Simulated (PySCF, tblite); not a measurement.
# C3H12ClNSi2: geometry, infrared bands and NMR shifts

What infrared bands and NMR shifts should C3H12ClNSi2 (`CCC[Si@H](Cl)[SiH2]N`) show?

Programs: tblite 0.8.0 and PySCF 2.14.0, with density-fitted response routines of our own. Each step states its level of theory. These are calculated values for one molecule in the gas phase, unless marked as measured. Atoms count from 0, in the outputs and in this text.

### 1 The starting structure

19 atoms, charge 0, multiplicity 1; geometry from: force field or distance geometry start.

Bonds of the start (Å): C0–C1 1.49, C1–C2 1.53, C2–Si3 1.86, Si3–Cl4 2.12, Si3–Si5 2.20, Si5–N6 1.80, C0–H7 1.11, C0–H8 1.11, C0–H9 1.13, C1–H10 1.11, C1–H11 1.11, C2–H12 1.13, C2–H13 1.11, Si3–H14 1.46, Si5–H15 1.47, Si5–H16 1.47, N6–H17 1.04, N6–H18 1.05.

### 2 Optimising the geometry with GFN2-xTB

Job settings and geometry (Å):

```
{"job": {"kind": "relax", "xc": "GFN2-xTB", "basis": "xTB"}, "charge": 0, "multiplicity": 1}
C     -2.246000     0.779600     0.493200
C     -2.114800    -0.674100     0.178300
C     -0.697800    -1.218500     0.336100
Si     0.535000    -0.391200    -0.777100
Cl     1.758800    -1.947300    -1.521800
Si     1.870000     1.038900     0.225200
N      3.246400     0.233600     1.057900
H     -1.922500     1.053500     1.521500
H     -1.806200     1.448500    -0.268600
H     -3.361500     0.984200     0.477500
H     -2.376400    -0.806400    -0.897300
H     -2.809200    -1.337400     0.740900
H     -0.382200    -1.242700     1.419000
H     -0.746400    -2.282600     0.022300
H     -0.133700     0.239800    -1.906500
H      2.473200     1.864700    -0.833800
H      1.189800     1.978600     1.124200
H      3.471100    -0.622200     0.503900
H      4.042600     0.910000     1.128000
```

On the command line:

```console
OMP_NUM_THREADS=1 python probes_run.py task.json out
```

This one command runs all jobs of the session in turn.

**Question.** This job is followed by: GFN2-xTB harmonic vibrations, gas phase; GIAO PBE0/pcSseg-1 NMR shielding, non-relativistic, gas phase. Predict these results of the whole session: strongest single infrared mode (GFN2-xTB); zero-point energy (GFN2-xTB); 13C shifts against TMS (PBE0/pcSseg-1); 1H shifts against TMS (PBE0/pcSseg-1, means over atoms taken as alike); 29Si shifts against TMS (PBE0/pcSseg-1); 35Cl shifts against HCl (PBE0/pcSseg-1); 15N shifts against NH3 (PBE0/pcSseg-1); surface potential, least and greatest.

**Answer**, as computed:

| quantity | value |
| --- | --- |
| strongest single infrared mode (GFN2-xTB) | 834 cm⁻¹, 344 km/mol |
| zero-point energy (GFN2-xTB) | 91.0 kcal/mol |
| 13C shifts against TMS (PBE0/pcSseg-1) | 25.6, 24.0, 20.4 ppm |
| 1H shifts against TMS (PBE0/pcSseg-1, means over atoms taken as alike) | 5.31, 5.11, 4.84, 1.85, 1.64, 1.52, 1.42, 0.86, 0.03 ppm |
| 29Si shifts against TMS (PBE0/pcSseg-1) | 2.5, -57.3 ppm |
| 35Cl shifts against HCl (PBE0/pcSseg-1) | -76 ppm |
| 15N shifts against NH3 (PBE0/pcSseg-1) | -7.5 ppm |
| surface potential, least and greatest | -0.96 V and 1.46 V |

**Reading.** Relaxing lowered the energy by 0.671 eV in 114 steps; the close pair that moved most is Si3–Si5, from 2.198 to 2.315 Å. The lowest mode is slightly imaginary (10i cm⁻¹), a soft motion within the noise of the Hessian, so the minimum is not strictly shown. The strongest single mode, at 834 cm⁻¹, is carried by H15, H16, H18, H17. GFN2-xTB is a fitted tight-binding method: band positions and strengths are rough. Its intensities can rank the bands wrongly. At PBE0/pcSseg-1: Shielding is most anisotropic at Cl4 (span 140 ppm, paramagnetic term -124 ppm). By nearest atom (PBE0/pcSseg-1), the HOMO sits on N6 53 %; H15 16 % and the LUMO on Si3 22 %; Si5 15 %.

Wall times with 19 atoms in the input: PBE0/pcSseg-1 NMR shielding in PySCF, 43 s, on one thread of Arm Neoverse V2. The hosts were shared with other jobs.
